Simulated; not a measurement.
# RbPt3: a trial structure relaxed, part 3 of 3

Where does RbPt3 go from the start given, Ni3Sn (D0_19) type (P6_3/mmc, No. 194)?

DFT PBE, scalar-relativistic, plane waves, PAW. The steps go on from the part before.

### 4 Relaxing cell and atoms

Input file input.yaml:

```yaml
crystal:
  lattice:
    - [7.6639442015, 0.0, 0.0]
    - [-3.8319721008, 6.6371703717, 0.0]
    - [0.0, 0.0, 4.3605379473]
  atoms:
    - { symbol: Rb, position: [0.3333333333, 0.6666666667, 0.25] }
    - { symbol: Rb, position: [0.6666666667, 0.3333333333, 0.75] }
    - { symbol: Pt, position: [0.8811703456, 0.7623406912, 0.25] }
    - { symbol: Pt, position: [0.1188296544, 0.8811703456, 0.75] }
    - { symbol: Pt, position: [0.2376593088, 0.1188296544, 0.25] }
    - { symbol: Pt, position: [0.1188296544, 0.2376593088, 0.75] }
    - { symbol: Pt, position: [0.8811703456, 0.1188296544, 0.25] }
    - { symbol: Pt, position: [0.7623406912, 0.8811703456, 0.75] }
basis:
  ecutwfc: 420
kpoints:
  mp_grid: { grid: [6, 6, 10] }
hamiltonian:
  xc: pbe
scf:
  occupations: { method: gaussian, width: 0.1 }
output:
  forces: true
  stress: true
  eigenvalues: true
relax:
  adjacent_minimum: "off"
  f_tol: 0.01
  max_steps: 80
  cell: { stress_tol: 0.05 }
```

The run is started by

```sh
$ dft run input.yaml --threads 1 --pin off --max-ram 2560MiB --backend cpu --events-out ev --progress --plain --runs-dir out
```

Standard output:

```text
Warning: RAYON_NUM_THREADS=1 ignored (pool sized by the plan → 1); use --threads N
Engine: dft, x86_64-unknown-linux-gnu
Pseudopotentials: kind: paw
Pseudopotential: Rb, paw, valence charge 9, recommended cutoff 420 eV (normal), Rb.paw
Pseudopotential: Pt, paw, valence charge 18, recommended cutoff 420 eV (normal), Pt.paw
Functional definition: PBE
  parameter kappa = 0.804
  parameter beta = 0.06672455060314922
  exchange = pbe_x(kappa = kappa, mu = beta*pi^2/3)
  correlation = pbe_c(beta = beta)
Crystal: 8 atoms, lattice volume = 221.807 Å³
Basis set: ecut = 420 eV, 4365 PW (Γ), exchange–correlation on 108×108×60 points (8 copies of the dense FFT grid, shifted against one another)
Bands: 76, of which v1, the nominal top of the filled ones, is band 63 counted from 1 (62 counted from 0)
Symmetry: 24 space group operations
Space group: P63/mmc (ITA 194), of the structure as read, at distance tolerance 6.1e-5 Å
k-points: 42 of 360
Non-local potential: Rb, projectors of the file, l = 0: 3, l = 1: 2, l = 2: 2
Non-local potential: Pt, projectors of the file, l = 0: 3, l = 1: 2, l = 2: 2, l = 3: 1
PAW form: soft (Blöchl's): semilocal exchange-correlation on the pseudo side does not see the compensation charge
PAW one-centre angular grid: Rb, 110 points (default); XC on 64 Gauss nodes
PAW one-centre angular grid: Pt, 590 points (default); XC on 64 Gauss nodes
Initial density: superposition of atomic densities (neutral atoms: chi_scale 0, normalization atom), corrected by the library's trained network
Initial wavefunctions: pseudopotential atomic-orbital guess
Functional: x = pbe(κ = 0.804, μ = 0.2195149727645171), c = pbe(β = 0.06672455060314922)
SCF iter   1: F=—  HF=-81668.898961 eV  |F-HF|=—  |Δ(HF+E_count)|=         —  Δρ=9.62e-3  dr2=8.93e-2  ethr=1.77e-3  ⟨swp⟩=5.8  Hψ=11817  notcnv=0  defer=47
preconditioner: auto → LDOS  [metal: Δε(μ)=0.009 eV  Ē_g=7.242 eV  σ=0.100 eV  W_gap=0.05  n_scr=56 (ndim 8)  ℏωp=21.4 eV  f_vac=0.137  D(μ)=18.10/eV (n_scr^D=232)  β→1.0]
SCF iter   2: F=—  HF=-81668.900823 eV  |F-HF|=—  |Δ(HF+E_count)|=   1.86e-3  Δρ=5.95e-3  dr2=5.06e-2  ethr=7.09e-5  ⟨swp⟩=2.0  Hψ=6415  notcnv=0  defer=203
SCF iter   3: F=—  HF=-81668.887204 eV  |F-HF|=—  |Δ(HF+E_count)|=   1.36e-2  Δρ=7.42e-4  dr2=8.81e-4  ethr=4.02e-5  ⟨swp⟩=2.0  Hψ=4258  notcnv=0  defer=203
SCF iter   4: F=—  HF=-81668.887329 eV  |F-HF|=—  |Δ(HF+E_count)|=   1.25e-4  Δρ=2.77e-4  dr2=2.28e-4  ethr=6.99e-7  ⟨swp⟩=2.0  Hψ=5392  notcnv=0  defer=203
SCF iter   5: F=—  HF=-81668.887337 eV  |F-HF|=—  |Δ(HF+E_count)|=   7.40e-6  Δρ=1.03e-4  dr2=9.87e-5  ethr=1.81e-7  ⟨swp⟩=2.0  Hψ=4596  notcnv=0  defer=203
SCF iter   6: F=—  HF=-81668.887176 eV  |F-HF|=—  |Δ(HF+E_count)|=   1.61e-4  Δρ=5.55e-5  dr2=6.13e-6  ethr=7.83e-8  ⟨swp⟩=2.0  Hψ=4282  notcnv=0  defer=203
SCF iter   7: F=—  HF=-81668.887178 eV  |F-HF|=—  |Δ(HF+E_count)|=   2.76e-6  Δρ=1.20e-5  dr2=8.01e-7  ethr=4.86e-9  ⟨swp⟩=2.0  Hψ=4462  notcnv=0  defer=203
SCF iter   8: F=-81668.887179 eV  HF=-81668.887179 eV  |F-HF|=2.51e-8  |Δ(HF+E_count)|=   3.41e-7  Δρ=3.84e-6  dr2=8.49e-8  ethr=7.94e-11  ⟨swp⟩=9.1  Hψ=15003  notcnv=0
SCF 1 converged in 8 iterations: F = -81668.887179 eV  dr2 = 8.49e-8
relax step   1: F+E_penalty+E_count = -81668.88717863 eV  Δ(F+E_penalty+E_count) = +0.000e0 eV  max|allowed force component| = 1.095e-1 eV/Å  Δτ_max = 0.0000 Å  P = -0.140 GPa  Ω = 221.807 Å³  (8 SCF iters, dr2 threshold 1.00e-7 eV, accepted)
Crystal: 8 atoms, lattice volume = 222.048 Å³
Initial density: handed on by an earlier stage of this run
Initial wavefunctions: those handed on with the density
iter 1 solved again at ethr=4.65e-6 eV; its pass at ethr=3.10e-3 eV (dr2=5.85e-3 eV) is discarded
SCF iter   1: F=—  HF=-81668.889323 eV  |F-HF|=—  |Δ(HF+E_count)|=         —  Δρ=1.74e-3  dr2=4.80e-3  ethr=4.65e-6  ⟨swp⟩=2.0  Hψ=13004  notcnv=0
preconditioner: auto → LDOS  [metal: Δε(μ)=0.003 eV  Ē_g=7.237 eV  σ=0.100 eV  W_gap=0.02  n_scr=56 (ndim 8)  ℏωp=21.4 eV  f_vac=0.136  D(μ)=18.05/eV (n_scr^D=232)  β→1.0]
SCF iter   2: F=—  HF=-81668.890427 eV  |F-HF|=—  |Δ(HF+E_count)|=   1.10e-3  Δρ=1.18e-3  dr2=1.06e-2  ethr=3.81e-6  ⟨swp⟩=2.0  Hψ=5640  notcnv=0
SCF iter   3: F=—  HF=-81668.888549 eV  |F-HF|=—  |Δ(HF+E_count)|=   1.88e-3  Δρ=2.42e-4  dr2=1.58e-4  ethr=3.81e-6  ⟨swp⟩=2.0  Hψ=4522  notcnv=0
SCF iter   4: F=—  HF=-81668.888378 eV  |F-HF|=—  |Δ(HF+E_count)|=   1.71e-4  Δρ=6.65e-5  dr2=1.01e-5  ethr=1.25e-7  ⟨swp⟩=2.0  Hψ=4143  notcnv=0
SCF iter   5: F=-81668.888376 eV  HF=-81668.888376 eV  |F-HF|=1.06e-7  |Δ(HF+E_count)|=   2.40e-6  Δρ=1.21e-5  dr2=3.13e-7  ethr=5.95e-10  ⟨swp⟩=4.4  Hψ=14254  notcnv=0
SCF 2 converged in 5 iterations: F = -81668.888376 eV  dr2 = 3.13e-7
relax step   2: F+E_penalty+E_count = -81668.88837568 eV  Δ(F+E_penalty+E_count) = -1.197e-3 eV  max|allowed force component| = 1.179e-1 eV/Å  Δτ_max = 0.0128 Å  P = +0.431 GPa  Ω = 222.048 Å³  energy of the carried Pulay correction = -4.739e-5 eV  (5 SCF iters, dr2 threshold 7.50e-7 eV, accepted)
Crystal: 8 atoms, lattice volume = 222.609 Å³
iter 1 solved again at ethr=2.07e-6 eV; its pass at ethr=3.10e-3 eV (dr2=2.61e-3 eV) is discarded
SCF iter   1: F=—  HF=-81668.891098 eV  |F-HF|=—  |Δ(HF+E_count)|=         —  Δρ=8.11e-4  dr2=2.76e-3  ethr=2.07e-6  ⟨swp⟩=2.1  Hψ=11458  notcnv=0
preconditioner: auto → LDOS  [metal: Δε(μ)=0.003 eV  Ē_g=7.238 eV  σ=0.100 eV  W_gap=0.02  n_scr=56 (ndim 8)  ℏωp=21.4 eV  f_vac=0.137  D(μ)=18.28/eV (n_scr^D=232)  β→1.0]
SCF iter   2: F=—  HF=-81668.891335 eV  |F-HF|=—  |Δ(HF+E_count)|=   2.37e-4  Δρ=7.52e-4  dr2=3.76e-3  ethr=2.07e-6  ⟨swp⟩=2.0  Hψ=4540  notcnv=0
SCF iter   3: F=—  HF=-81668.890745 eV  |F-HF|=—  |Δ(HF+E_count)|=   5.90e-4  Δρ=2.48e-4  dr2=2.54e-4  ethr=2.07e-6  ⟨swp⟩=2.0  Hψ=4493  notcnv=0
SCF iter   4: F=—  HF=-81668.890548 eV  |F-HF|=—  |Δ(HF+E_count)|=   1.97e-4  Δρ=6.11e-5  dr2=1.19e-5  ethr=2.02e-7  ⟨swp⟩=2.0  Hψ=4474  notcnv=0
SCF iter   5: F=—  HF=-81668.890545 eV  |F-HF|=—  |Δ(HF+E_count)|=   2.60e-6  Δρ=1.40e-5  dr2=9.46e-7  ethr=9.46e-9  ⟨swp⟩=2.0  Hψ=4891  notcnv=0
SCF iter   6: F=-81668.890545 eV  HF=-81668.890545 eV  |F-HF|=7.56e-8  |Δ(HF+E_count)|=   7.65e-8  Δρ=7.90e-6  dr2=1.16e-7  ethr=6.35e-10  ⟨swp⟩=6.2  Hψ=12751  notcnv=0
SCF 3 converged in 6 iterations: F = -81668.890545 eV  dr2 = 1.16e-7
relax step   3: F+E_penalty+E_count = -81668.89054535 eV  Δ(F+E_penalty+E_count) = -2.170e-3 eV  max|allowed force component| = 4.453e-3 eV/Å  Δτ_max = 0.0045 Å  P = -0.004 GPa  Ω = 222.609 Å³  energy of the carried Pulay correction = -1.573e-4 eV  (6 SCF iters, dr2 threshold 8.00e-7 eV, accepted)
Initial wavefunctions: pseudopotential atomic-orbital guess (no wavefunctions were taken with the density)
iter 1 solved again at ethr=4.75e-7 eV; its pass at ethr=3.10e-3 eV (dr2=5.98e-4 eV) is discarded
SCF iter   1: F=—  HF=-81668.890819 eV  |F-HF|=—  |Δ(HF+E_count)|=         —  Δρ=2.78e-5  dr2=1.79e-7  ethr=4.75e-7  ⟨swp⟩=3.0  Hψ=19473  notcnv=0
eigensolver tolerance schedule: the retry pair's looser diagonalisation over-reported the residual by 3345.44 of it (diagonalisation noise at 1.05 of the residual, at the tolerance the schedule requests for it); recorded, not acted on — ethr = c·dr2/N_el stays at c = 1.0e-1
preconditioner: auto → LDOS  [metal: Δε(μ)=0.005 eV  Ē_g=7.230 eV  σ=0.100 eV  W_gap=0.03  n_scr=56 (ndim 8)  ℏωp=21.4 eV  f_vac=0.137  D(μ)=18.23/eV (n_scr^D=232)  β→1.0]
SCF iter   2: F=—  HF=-81668.890727 eV  |F-HF|=—  |Δ(HF+E_count)|=   9.19e-5  Δρ=7.73e-6  dr2=3.48e-7  ethr=1.42e-10  ⟨swp⟩=4.0  Hψ=8351  notcnv=0
SCF iter   3: F=—  HF=-81668.890727 eV  |F-HF|=—  |Δ(HF+E_count)|=   6.02e-8  Δρ=2.09e-6  dr2=4.66e-8  ethr=1.42e-10  ⟨swp⟩=2.0  Hψ=5311  notcnv=0
SCF iter   4: F=—  HF=-81668.890727 eV  |F-HF|=—  |Δ(HF+E_count)|=   7.25e-9  Δρ=8.15e-7  dr2=3.38e-9  ethr=3.70e-11  ⟨swp⟩=2.0  Hψ=4499  notcnv=0
SCF iter   5: F=—  HF=-81668.890727 eV  |F-HF|=—  |Δ(HF+E_count)|=  8.00e-10  Δρ=2.69e-7  dr2=6.16e-10  ethr=2.68e-12  ⟨swp⟩=2.1  Hψ=4523  notcnv=0
SCF iter   6: F=-81668.890727 eV  HF=-81668.890727 eV  |F-HF|=0.00e0  |Δ(HF+E_count)|=  5.68e-10  Δρ=1.08e-7  dr2=5.06e-11  ethr=1.00e-12  ⟨swp⟩=4.0  Hψ=12401  notcnv=0
SCF 4 converged in 6 iterations: F = -81668.890727 eV  dr2 = 5.06e-11
relax step   4: F+E_penalty+E_count = -81668.89072723 eV  Δ(F+E_penalty+E_count) = -1.819e-4 eV  max|allowed force component| = 4.674e-3 eV/Å  Δτ_max = 0.0000 Å  P = -0.004 GPa  Ω = 222.609 Å³  stress off target by 7.32e-3 GPa  SCF on the basis re-selected at this cell (its energy is not comparable with the rows above)  (6 SCF iters)
basis re-selected at this cell: Δ(F+E_penalty+E_count) = -1.819e-4 eV, ΔP = -0.001 GPa vs the last step (what re-selecting the basis moved, of the pressure what is left beyond the Pulay correction that the steps carried, after the strain that the cell walked since its last selection, with what the two solves' SCF thresholds leave and, on support functions, any second-order correction that the steps lacked; it is no measure of the basis error at this ecutwfc). This SCF's stress stands 7.32e-3 GPa from its target on what of the cell is left free (relax.cell.stress_tol is 5.00e-2 GPa) and its largest allowed force component is 4.67e-3 eV/Å (relax.f_tol is 1.00e-2 eV/Å): within both
SCF converged after 6 iterations
Free energy (F): -81668.890727 eV
Harris-Foulkes:  -81668.890727 eV  (|F-HF|=0.00e0)
Internal energy: -81668.799575 eV  (E = F + TS)
E sigma→0 (E₀):  -81668.845151 eV
Entropy (-TS):   -0.091152 eV (-11.394 meV/atom)
Fermi energy:    9.804711 eV
--- Per-component energies (eV) ---
  E_band       = -2168.288799
  E_kinetic    = 4214.727824
  E_local      = -22174.492224  (includes V_loc(G=0)·N_el)
  E_nonlocal   = 1553.953707
  E_hartree    = 9066.016849
  E_xc         = -1825.661120
  E_vxc        = -2081.673060  (∫ρ·V_xc dr)
  E_paw        = -61964.426287  (= ΣΔE_a)
  E_vpaw       = -1812.838652  (= ΣTr[D̂ρ^β])
  E_aug_tail   = 0.001148  (compensation charges beyond the density's cutoff)
  E_ewald      = -10538.919472
  E_smearing   = -0.091152  (= −TS)
  E_closure    = -0.000000  (closes the sum)
  Σ components = -81668.890727   (vs F -81668.890727, Δ=0.00e0)
--- Forces (eV/Å), atoms counted from 1 ---
  atom   1  Rb     0.00000000     0.00000000     0.00000000
  atom   2  Rb     0.00000000    -0.00000000     0.00000000
  atom   3  Pt    -0.00000000     0.00467425     0.00000000
  atom   4  Pt    -0.00404802     0.00233713     0.00000000
  atom   5  Pt    -0.00404802    -0.00233713     0.00000000
  atom   6  Pt     0.00000000    -0.00467425     0.00000000
  atom   7  Pt     0.00404802    -0.00233713     0.00000000
  atom   8  Pt     0.00404802     0.00233713     0.00000000
  max |Σ_I F_I| component: 5.20e-18 eV/Å
--- Stress (GPa, compression-positive) ---
       -0.007322      -0.000000       0.000000
       -0.000000      -0.007322       0.000000
        0.000000       0.000000       0.001463
  P = ⅓ Tr σ = -0.0044 GPa (-0.044 kbar)
--- Band table (eV; the first three rows and the last of 42) ---
  k-point 0: bands = ["-87.6325", "-87.6128", "-87.6128", "-87.5982", "-87.5957", "-87.5957", "-42.1870", "-42.0574", "-42.0574", "-41.9312", "-41.9203", "-41.9203", "-41.8813", "-41.8771", "-41.8771", "-41.8439", "-41.8439", "-41.8295", "-41.7565", "-41.7239", "-41.6827", "-41.6827", "-41.6708", "-41.6708", "-16.3464", "-16.3403", "-0.5373", "-0.5373", "-0.4648", "-0.4648", "-0.4432", "-0.4140", "2.7725", "4.8969", "4.9237", "4.9237", "5.4281", "5.4674", "5.5456", "5.5456", "6.1116", "6.3653", "6.3653", "6.8124", "7.0876", "7.0876", "7.7600", "7.7600", "8.1935", "8.4542", "8.4542", "8.6813", "8.6813", "8.9730", "9.0225", "9.1123", "9.1123", "9.1344", "9.1344", "9.3245", "9.3245", "9.7372", "9.7372", "9.8837", "10.9512", "11.0593", "11.2642", "11.2642", "12.5926", "13.5224", "16.2091", "16.2091", "16.2619", "17.1875", "17.2530", "17.2530"]
  k-point 1: bands = ["-87.6317", "-87.6123", "-87.6123", "-87.5991", "-87.5961", "-87.5961", "-42.1789", "-42.0645", "-42.0645", "-41.9336", "-41.9087", "-41.9087", "-41.9066", "-41.9066", "-41.8775", "-41.8297", "-41.8180", "-41.8180", "-41.7624", "-41.7278", "-41.6829", "-41.6829", "-41.6714", "-41.6714", "-16.3453", "-16.3395", "-0.5326", "-0.5326", "-0.4644", "-0.4630", "-0.4630", "-0.4388", "2.8660", "4.8540", "4.8876", "4.8876", "5.4651", "5.5055", "5.5893", "5.5893", "6.1920", "6.4590", "6.4590", "6.8917", "6.9469", "6.9469", "7.8149", "7.8149", "7.8993", "8.3974", "8.3974", "8.5764", "8.5764", "8.9596", "8.9596", "8.9925", "9.2404", "9.2404", "9.2660", "9.5650", "9.5650", "9.7641", "9.7641", "9.8623", "10.8415", "11.0218", "11.3304", "11.3304", "12.3842", "13.1711", "16.1958", "16.1958", "16.3897", "16.4822", "16.4822", "16.5525"]
  k-point 2: bands = ["-87.6293", "-87.6111", "-87.6111", "-87.6015", "-87.5973", "-87.5973", "-42.1557", "-42.0771", "-42.0771", "-41.9540", "-41.9540", "-41.9419", "-41.8745", "-41.8745", "-41.8664", "-41.8300", "-41.7892", "-41.7892", "-41.7779", "-41.7391", "-41.6835", "-41.6835", "-41.6732", "-41.6732", "-16.3425", "-16.3375", "-0.5197", "-0.5197", "-0.5194", "-0.5016", "-0.4589", "-0.4589", "3.1298", "4.7543", "4.8398", "4.8398", "5.5636", "5.6248", "5.7091", "5.7091", "6.4307", "6.6068", "6.6068", "6.6231", "6.6231", "7.0832", "7.4097", "7.9844", "7.9844", "8.0703", "8.0703", "8.7479", "8.7479", "8.8052", "8.8052", "9.0462", "9.3052", "9.3052", "9.5334", "9.8002", "9.8593", "9.8593", "9.8613", "9.8613", "10.2859", "11.3031", "11.3300", "11.5552", "11.5552", "13.2320", "15.0813", "15.0813", "15.5502", "15.5502", "16.5373", "16.5373"]
  k-point 41: bands = ["-87.6154", "-87.6154", "-87.6042", "-87.6042", "-87.6042", "-87.6042", "-42.0638", "-42.0638", "-42.0638", "-42.0638", "-42.0300", "-42.0300", "-41.8240", "-41.8240", "-41.8031", "-41.8031", "-41.7785", "-41.7785", "-41.7785", "-41.7785", "-41.6828", "-41.6828", "-41.6828", "-41.6828", "-16.3336", "-16.3336", "-0.6618", "-0.6618", "-0.4760", "-0.4760", "-0.4629", "-0.4629", "4.2388", "4.2388", "5.2809", "5.2809", "5.2855", "5.2855", "6.3054", "6.3054", "6.5236", "6.5236", "6.5290", "6.5290", "6.8331", "6.8331", "7.6117", "7.6117", "7.7796", "7.7796", "7.9428", "7.9428", "9.1343", "9.1343", "9.1602", "9.1602", "9.2469", "9.2469", "9.3836", "9.3836", "9.6377", "9.6377", "9.7284", "9.7284", "10.6027", "10.6027", "11.1199", "11.1199", "13.5560", "13.5560", "13.6797", "13.6797", "14.3428", "14.3428", "16.5656", "16.5656"]
--- Relaxed structure (3 steps of the walk, 3 accepted, 1 SCFs on fresh bases) ---
  F+E_penalty+E_count = -81668.89072723 eV   max|allowed force component| = 4.674e-3 eV/Å   (the final SCF, on the basis selected at the relaxed cell)
  cell:  # Å, volume = 222.6091 Å³
    - [7.66268459047165, 2.8862922583429083e-11, 0.0]
    - [-3.83134229526082, 6.6360795165215745, 0.0]
    - [0.0, 0.0, 4.377744942703166]
  atoms:
    - { symbol: Rb, position: [0.33333333333333326, 0.6666666666666667, 0.25] }
    - { symbol: Rb, position: [0.6666666666666667, 0.3333333333333333, 0.75] }
    - { symbol: Pt, position: [0.8817982093862888, 0.7635964187725776, 0.25] }
    - { symbol: Pt, position: [0.11820179061371117, 0.8817982093862886, 0.75] }
    - { symbol: Pt, position: [0.23640358122742244, 0.11820179061371122, 0.25] }
    - { symbol: Pt, position: [0.11820179061371124, 0.23640358122742244, 0.75] }
    - { symbol: Pt, position: [0.8817982093862888, 0.11820179061371122, 0.25] }
    - { symbol: Pt, position: [0.7635964187725774, 0.8817982093862886, 0.75] }
```

Wall time 2.4 min (1 thread of Intel Xeon 6975P-C (Granite Rapids), shared host); peak memory 0.8 GiB.

The steps of the relaxation:

```csv
step,E - E(step 1) (eV/cell),largest force component (eV/Å),pressure (GPa),volume (Å³)
1,0.0000,0.1095,-0.14,221.81
2,-0.0012,0.1179,0.43,222.05
3,-0.0034,0.0045,0.00,222.61
4,-0.0035,0.0047,0.00,222.61
```

Step 1 is the start. Step 4 repeats the geometry before it on a plane-wave basis chosen anew for that cell, so its energy need not be comparable with the rows above.

|  | before | after | change |
| --- | --- | --- | --- |
| a (Å) | 7.664 | 7.663 | 0.0 % |
| b (Å) | 7.664 | 7.663 | 0.0 % |
| c (Å) | 4.361 | 4.378 | +0.4 % |
| volume (Å³/atom) | 27.73 | 27.83 | +0.4 % |
| shortest distance (Å) | 2.691 | 2.693 | +0.1 % |
| space group (0.01 Å) | P6_3/mmc | P6_3/mmc | same |

The run keeps the 24 symmetry operations of the start, so it could not have lowered the symmetry.

### 5 Results

What follows sums up all 3 parts. Changes of volume or cell count from the first structure of part 1.

Formation energies count from the elements, computed with the same settings in runs not shown here.

| quantity | value |
| --- | --- |
| cell | a = 7.663 Å, b = 7.663 Å, c = 4.378 Å, α = 90.00°, β = 90.00°, γ = 120.00° |
| space group | P6_3/mmc (No. 194) |
| volume | 27.83 Å³/atom |
| gap on the mesh | none (metal) |
| formation energy from the elements | +0.495 eV/atom |

**Reading.** The space group stayed P6_3/mmc, and from the first guess the volume went from 21.98 to 27.83 Å³/atom. The formation energy of +0.50 eV/atom is positive, so the elements lie lower than this structure; another structure of the compound can lie lower. Spin-orbit coupling is left out for Pt.
